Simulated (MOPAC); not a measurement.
**GaH4N (SMILES [NH2][GaH2]): levels of theory compared**

Wanted: a comparison of 4 runs (AM1, MNDO, PM6, PM7) of GaH4N. 

The results are computed with MOPAC 23.2.5.

### Step 1. The system as given

GaH4N has 6 atoms, charge 0, and is taken as a singlet. SMILES: `[NH2][GaH2]`. The shape comes from GFN2-xTB, which is rough for such elements, and wasn't checked as a minimum.

Bond lengths: N1–Ga2 1.802 Å, N1–H3 1.013 Å, N1–H4 1.014 Å, Ga2–H5 1.547 Å, Ga2–H6 1.547 Å. Angles: N1–Ga2–H5 119.1°, N1–Ga2–H6 119.1°, Ga2–N1–H3 125.9°, Ga2–N1–H4 125.7°, H5–Ga2–H6 121.8°, H3–N1–H4 108.5°.

### Step 2. Energy and gradient at AM1 (run 1)

The input, calc.mop:

```
AM1 DISP GRADIENTS BONDS 1SCF AUX(PRECISION=6) THREADS=1
gradient of GaH4N

N -0.010890 1 -0.953070 1 0.044760 1
Ga 0.008780 1 0.846340 1 -0.041070 1
H 0.261590 1 -1.585910 1 -0.698360 1
H -0.294460 1 -1.503880 1 0.847580 1
H 0.468650 1 1.533200 1 -1.349240 1
H -0.433670 1 1.663320 1 1.196330 1
```

Started as:

```console
$ mopac calc.mop
```

calc.out:

```text
MOPAC v23.2.5
AM1 CALCULATION RESULTS

 *  AM1        - The AM1 Hamiltonian to be used
 *  1SCF       - DO 1 SCF AND THEN STOP
 *  THREADS=1  - MULTI-THREADING NOT USED
 *  AUX        - OUTPUT AUXILIARY INFORMATION
 *  GRADIENTS  - ALL GRADIENTS TO BE PRINTED
 *  DISP       - PRINT DISPERSION AND HYDROGEN BOND ENERGIES
 *  BONDS      - FINAL BOND-ORDER MATRIX TO BE PRINTED
AM1 DISP GRADIENTS BONDS 1SCF AUX(PRECISION=6) THREADS=1
 gradient of GaH4N

   ATOM   CHEMICAL          X               Y               Z
  NUMBER   SYMBOL      (ANGSTROMS)     (ANGSTROMS)     (ANGSTROMS)

     1       N         -0.01089000  *  -0.95307000  *   0.04476000  *
     2      Ga          0.00878000  *   0.84634000  *  -0.04107000  *
     3       H          0.26159000  *  -1.58591000  *  -0.69836000  *
     4       H         -0.29446000  *  -1.50388000  *   0.84758000  *
     5       H          0.46865000  *   1.53320000  *  -1.34924000  *
     6       H         -0.43367000  *   1.66332000  *   1.19633000  *

          CARTESIAN COORDINATES

[... 24 lines left out ...]
          FINAL HEAT OF FORMATION =         32.00391 KCAL/MOL =     133.90437 KJ/MOL
[... 4 lines left out ...]
          DISPERSION ENERGY       =          0.00000 KCAL/MOL
[... 2 lines left out ...]
          TOTAL ENERGY            =       -320.55841 EV
[... 9 lines left out ...]
          MOLECULAR WEIGHT        =         87.7733         POINT GROUP:  C2v
[... 74 lines left out ...]
              NET ATOMIC CHARGES AND DIPOLE CONTRIBUTIONS
[... 3 lines left out ...]
    2         Ga           0.264482        2.7355     0.26354     2.47198
    3          H           0.163650        0.8364     0.83635
    4          H           0.163580        0.8364     0.83642
    5          H          -0.090171        1.0902     1.09017
    6          H          -0.090216        1.0902     1.09022
 DIPOLE           X         Y         Z       TOTAL
 POINT-CHG.    -0.008    -0.855     0.042     0.856
 HYBRID        -0.010    -1.004     0.049     1.005
 SUM           -0.018    -1.858     0.092     1.861

          ATOMIC ORBITAL ELECTRON POPULATIONS

     Atom    s        px        py        pz
    1  N   1.57893   1.37465   1.32411   1.13363
    2 Ga   0.26354   0.64983   0.75298   1.06917
    3  H   0.83635
    4  H   0.83642
    5  H   1.09017
    6  H   1.09022

          BONDING CONTRIBUTION OF EACH M.O.

  1.3374  1.9963  1.5886  1.8164  1.6627  1.9397 -1.6627 -1.8251 -2.2063 -0.8425
 -1.8897 -1.9147

            (VALENCIES)   BOND ORDERS

     1  N     (3.285)     2 Ga 1.302     3  H 0.957     4  H 0.957     6  H 0.035     5  H 0.035

     2 Ga     (3.126)     1  N 1.302     5  H 0.906     6  H 0.906
[... 7 lines of this table left out ...]
     6  H     (0.992)     2 Ga 0.906     5  H 0.044     1  N 0.035

 *                    *
 * JOB ENDED NORMALLY *
 *                    *

 TOTAL JOB TIME:             0.02 SECONDS

 == MOPAC DONE ==
```

Wall time 0.04 s (1 thread of Arm Neoverse N1, shared host).

### Step 3. Energy and gradient at MNDO (run 2)

The input, gah4n.mop:

```
MNDO 1SCF BONDS DISP GRADIENTS AUX(PRECISION=6) THREADS=1
GaH4N

N -0.010890 1 -0.953070 1 0.044760 1
Ga 0.008780 1 0.846340 1 -0.041070 1
H 0.261590 1 -1.585910 1 -0.698360 1
H -0.294460 1 -1.503880 1 0.847580 1
H 0.468650 1 1.533200 1 -1.349240 1
H -0.433670 1 1.663320 1 1.196330 1
```

Started as:

```console
$ mopac gah4n.mop
```

gah4n.out (excerpt; [...] marks lines left out):

```text
MOPAC v23.2.5
MNDO CALCULATION RESULTS
[...]
          CARTESIAN COORDINATES
[... 24 lines left out ...]
          FINAL HEAT OF FORMATION =         92.59985 KCAL/MOL =     387.43779 KJ/MOL
[... 4 lines left out ...]
          DISPERSION ENERGY       =          0.00000 KCAL/MOL
[... 2 lines left out ...]
          TOTAL ENERGY            =       -319.34122 EV
[... 9 lines left out ...]
          MOLECULAR WEIGHT        =         87.7733         POINT GROUP:  C2v
[... 74 lines left out ...]
              NET ATOMIC CHARGES AND DIPOLE CONTRIBUTIONS
[... 1 line left out ...]
  ATOM NO.   TYPE          CHARGE      No. of ELECS.   s-Pop       p-Pop
    1          N          -0.609122        5.6091     1.53917     4.06995
    2         Ga           0.633763        2.3662     0.85307     1.51317
    3          H           0.109239        0.8908     0.89076
    4          H           0.109018        0.8910     0.89098
    5          H          -0.121400        1.1214     1.12140
    6          H          -0.121498        1.1215     1.12150
 DIPOLE           X         Y         Z       TOTAL
 POINT-CHG.     0.021     1.880    -0.090     1.883
 HYBRID        -0.014    -1.434     0.070     1.436
 SUM            0.008     0.446    -0.020     0.447
[...]
 * JOB ENDED NORMALLY *
[...]
```

Run time: 0.04 s. Hardware: 1 thread of Arm Neoverse N1, shared host.

Run 3 isn't shown in full; the table further down has it.

### Step 4. Energy and gradient at PM7 (run 4)

The input, job.mop:

```
PM7 1SCF DISP GRADIENTS BONDS AUX(PRECISION=9) THREADS=1
GaH4N, PM7

N -0.010890 1 -0.953070 1 0.044760 1
Ga 0.008780 1 0.846340 1 -0.041070 1
H 0.261590 1 -1.585910 1 -0.698360 1
H -0.294460 1 -1.503880 1 0.847580 1
H 0.468650 1 1.533200 1 -1.349240 1
H -0.433670 1 1.663320 1 1.196330 1
```

Started as:

```console
$ mopac job.mop
```

job.out (excerpt; [...] marks lines left out):

```text
MOPAC v23.2.5
PM7 CALCULATION RESULTS
[...]
          CARTESIAN COORDINATES
[... 24 lines left out ...]
          FINAL HEAT OF FORMATION =          0.53600 KCAL/MOL =       2.24264 KJ/MOL
[... 4 lines left out ...]
          DISPERSION ENERGY       =         -0.06581 KCAL/MOL
[... 2 lines left out ...]
          TOTAL ENERGY            =       -299.98831 EV
[... 9 lines left out ...]
          MOLECULAR WEIGHT        =         87.7733         POINT GROUP:  C2v
[... 74 lines left out ...]
              NET ATOMIC CHARGES AND DIPOLE CONTRIBUTIONS
[... 3 lines left out ...]
    2         Ga           0.289972        2.7100     1.14845     1.56158
    3          H           0.268275        0.7317     0.73173
    4          H           0.268097        0.7319     0.73190
    5          H           0.024609        0.9754     0.97539
    6          H           0.024538        0.9755     0.97546
 DIPOLE           X         Y         Z       TOTAL
 POINT-CHG.     0.020     1.584    -0.072     1.585
 HYBRID        -0.015    -1.514     0.073     1.516
 SUM            0.005     0.070     0.001     0.070
[...]
 * JOB ENDED NORMALLY *
[...]
```

It took 0.04 s on 1 thread of Arm Neoverse N1, shared host.

### Step 5. All runs side by side

```csv
run,level,heat of formation (kcal/mol),dipole moment (D),HOMO energy (eV),LUMO energy (eV),wall time
1,AM1,32.00,1.86,-10.64,-1.19,0.04 s
2,MNDO,92.60,0.45,-9.40,-0.54,0.04 s
3,PM6,13.02,1.38,-10.14,0.25,0.04 s
4,PM7,0.54,0.07,-9.26,1.44,0.04 s
```

### Step 6. Summary of results

```
                       quantity         value
            run 4: total energy  -11.02437 Eh
           run 4: dipole moment        0.07 D
             run 4: HOMO energy      -9.26 eV
             run 4: LUMO energy       1.44 eV
           run 4: HOMO–LUMO gap      10.70 eV
       run 4: dispersion energy  -0.28 kJ/mol
       run 4: heat of formation  0.5 kcal/mol
run 4: largest force on an atom    1.770 eV/Å
```

What this shows: The dipole moment runs from 0.07 D (PM7) to 1.86 D (AM1). The HOMO–LUMO gap runs from 8.87 eV (MNDO) to 10.70 eV (PM7). All runs together took 0.16 s, the longest 0.04 s.
